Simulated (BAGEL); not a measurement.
# O2Ti (titanium dioxide), step by step

Aim: a single-point energy (HF/ANO-RCC-VDZP), then a single-point energy (CASSCF(4,5)/ANO-RCC-VDZP) of O2Ti (titanium dioxide). 

Program for the calculation: BAGEL 1.2.2.

## (1) The system as given

O2Ti: 3 atoms, total charge 0, spin state singlet. As SMILES, `[O]=[Ti]=[O]`. Geometry: relaxed at PBE0-D4/def2-TZVP.

Bond lengths: O1–Ti2 1.628 Å, Ti2–O3 1.628 Å. Angles: O1–Ti2–O3 111.8°.

## (2) A single-point energy at HF/ANO-RCC-VDZP (DKH2, density fitting with svp-jkfit) (run 1)

input.json reads:

```json
{ "bagel" : [

{
  "title" : "molecule",
  "basis" : "ano-rcc-vdzp.json",
  "df_basis" : "svp-jkfit",
  "angstrom" : true,
  "dkh" : true,
  "finite_nucleus" : true,
  "geometry" : [
    { "atom" : "O", "xyz" : [       0.921000,       0.928800,       0.444600 ] },
    { "atom" : "Ti", "xyz" : [       0.135000,      -0.492000,       0.331600 ] },
    { "atom" : "O", "xyz" : [      -1.056100,      -0.436800,      -0.776200 ] }
  ]
},

{ "title" : "hf", "charge" : 0 },

{ "title" : "print", "file" : "orbitals.molden", "orbitals" : true }

]}
```

The basis set ANO-RCC-VDZP is read from a file made from the Basis Set Exchange's data (not shown).

Command:

```bash
$ BAGEL_NUM_THREADS=1 BAGEL input.json > input.out
```

Output:

```text
* using 1 threads per process

  ===============================================================
  ===============================================================

  *** Geometry ***

  { "atom" : "O", "xyz" : [      1.740438,      1.755178,      0.840172 ] },
  { "atom" : "Ti", "xyz" : [      0.255113,     -0.929745,      0.626633 ] },
  { "atom" : "O", "xyz" : [     -1.995740,     -0.825432,     -1.466805 ] },

  Number of auxiliary basis functions:      418

  Since a DF basis is specified, we compute 2- and 3-index integrals:
    o Being stored without compression. Storage requirement is 0.013 GB

  Number of basis functions:       62
  Number of electrons      :       38

    * METHOD: MOLECULE                             0.33

  *** RHF ***

  === Nuclear Repulsion ===
   127.0099190101

      * DIIS with orbital gradients will be used.

  === RHF iteration (ano-rcc-vdzp.json) ===
      0       -992.97817411          0.05329671           0.03
      1       -983.97165999          0.20043329           0.03
      2       -993.90577503          0.01481069           0.03
      3       -993.96531289          0.00376617           0.03
      4       -993.96897221          0.00147037           0.03
      5       -993.96997881          0.00030436           0.03
      6       -993.97010386          0.00016014           0.03
      7       -993.97016352          0.00008642           0.03
      8       -993.97017302          0.00003627           0.03
      9       -993.97017578          0.00002583           0.03
     10       -993.97017620          0.00002041           0.03
     11       -993.97017683          0.00000619           0.03
     12       -993.97017691          0.00000320           0.03
     13       -993.97017694          0.00000152           0.03
     14       -993.97017694          0.00000082           0.03
     15       -993.97017694          0.00000068           0.03
     16       -993.97017694          0.00000031           0.03
     17       -993.97017694          0.00000020           0.03
     18       -993.97017694          0.00000008           0.03
     19       -993.97017694          0.00000004           0.03
     20       -993.97017694          0.00000002           0.03
     21       -993.97017694          0.00000001           0.03
     22       -993.97017694          0.00000001           0.03
     23       -993.97017694          0.00000001           0.03
    * SCF iteration converged.

    * Permanent dipole moment:
           (   -0.714670,     2.604509,    -1.755253) a.u.

    * METHOD: HF                                   1.21

    * METHOD: PRINT                                0.01

  ===============================================================
```

Run time: 1.7 s. Hardware: 1 thread of Arm Neoverse V2, shared host.

## (3) The energy at CASSCF(4,5)/ANO-RCC-VDZP (DKH2, density fitting with svp-jkfit, 5 states averaged) (run 2)

calc.json reads:

```json
{ "bagel": [

{
  "title": "molecule",
  "basis": "ano-rcc-vdzp.json",
  "df_basis": "svp-jkfit",
  "angstrom": true,
  "dkh": true,
  "finite_nucleus": true,
  "geometry": [
    { "atom": "O", "xyz": [       0.921000,       0.928800,       0.444600 ] },
    { "atom": "Ti", "xyz": [       0.135000,      -0.492000,       0.331600 ] },
    { "atom": "O", "xyz": [      -1.056100,      -0.436800,      -0.776200 ] }
  ]
},

{ "title": "hf" },

{ "title": "casscf", "nstate": 5, "nact": 5, "nclosed": 17, "active": [14, 16, 21, 22, 24], "maxiter": 200, "natocc": true, "maxiter_micro": 10 },

{ "title": "print", "file": "orbitals.molden", "orbitals": true }

]}
```

The basis set ANO-RCC-VDZP is read from a file made from the Basis Set Exchange's data (not shown).

Command:

```bash
$ BAGEL_NUM_THREADS=1 BAGEL calc.json > calc.out
```

Output:

```text
* using 1 threads per process

  ===============================================================
  ===============================================================

  *** Geometry ***

  { "atom" : "O", "xyz" : [      1.740438,      1.755178,      0.840172 ] },
  { "atom" : "Ti", "xyz" : [      0.255113,     -0.929745,      0.626633 ] },
  { "atom" : "O", "xyz" : [     -1.995740,     -0.825432,     -1.466805 ] },

  Number of auxiliary basis functions:      418

  Since a DF basis is specified, we compute 2- and 3-index integrals:
    o Being stored without compression. Storage requirement is 0.013 GB

  Number of basis functions:       62
  Number of electrons      :       38

    * METHOD: MOLECULE                             0.33

  *** RHF ***

  === Nuclear Repulsion ===
   127.0099190101

      * DIIS with orbital gradients will be used.

  === RHF iteration (ano-rcc-vdzp.json) ===
      0       -992.97817411          0.05329671           0.04
      1       -983.97165999          0.20043329           0.03
      2       -993.90577503          0.01481069           0.03
      3       -993.96531289          0.00376617           0.03
      4       -993.96897221          0.00147037           0.03
      5       -993.96997881          0.00030436           0.03
      6       -993.97010386          0.00016014           0.03
      7       -993.97016352          0.00008642           0.03
      8       -993.97017302          0.00003627           0.03
      9       -993.97017578          0.00002583           0.03
     10       -993.97017620          0.00002041           0.03
     11       -993.97017683          0.00000619           0.03
     12       -993.97017691          0.00000320           0.03
     13       -993.97017694          0.00000152           0.03
     14       -993.97017694          0.00000082           0.03
     15       -993.97017694          0.00000068           0.03
     16       -993.97017694          0.00000031           0.03
     17       -993.97017694          0.00000020           0.03
     18       -993.97017694          0.00000008           0.03
     19       -993.97017694          0.00000004           0.03
     20       -993.97017694          0.00000002           0.03
     21       -993.97017694          0.00000001           0.03
     22       -993.97017694          0.00000001           0.03
     23       -993.97017694          0.00000001           0.03
    * SCF iteration converged.

    * Permanent dipole moment:
           (   -0.714670,     2.604509,    -1.755253) a.u.

    * METHOD: HF                                   1.23

  ---------------------------
      CASSCF calculation
  ---------------------------

    ==== Active orbitals : =====
         Orbital 14
         Orbital 16
         Orbital 21
         Orbital 22
         Orbital 24
    ============================

    * nstate   :      5
    * nclosed  :     17
    * nact     :      5
    * nvirt    :     40
  === CASSCF iteration (ano-rcc-vdzp.json) ===

    * Using the second-order algorithm

      0  0      -993.97889549     1.85e-02      0.03
      0  1      -993.76133291     0.00e+00      0.03
      0  2      -993.74088108     0.00e+00      0.03
      0  3      -993.71505336     0.00e+00      0.03
      0  4      -993.69862595     0.00e+00      0.03

  ERROR: EXCEPTION RAISED:  max size reached in AugHess
```

Run time: 2.2 s. Hardware: 1 thread of Arm Neoverse V2, shared host.

No converged result was reached.

## (4) What came out

| quantity | value |
| --- | --- |
| run 1, HF/ANO-RCC-VDZP: total energy | -993.97018 Eh |
| run 1, HF/ANO-RCC-VDZP: dipole moment | 8.19 D |
| run 1, HF/ANO-RCC-VDZP: HOMO energy | -11.42 eV |
| run 1, HF/ANO-RCC-VDZP: LUMO energy | -0.97 eV |
| run 1, HF/ANO-RCC-VDZP: HOMO–LUMO gap | 10.45 eV |
| run 2, CASSCF(4,5)/ANO-RCC-VDZP | no result (not converged) |

In words: 1 of the 2 runs gave no usable result.
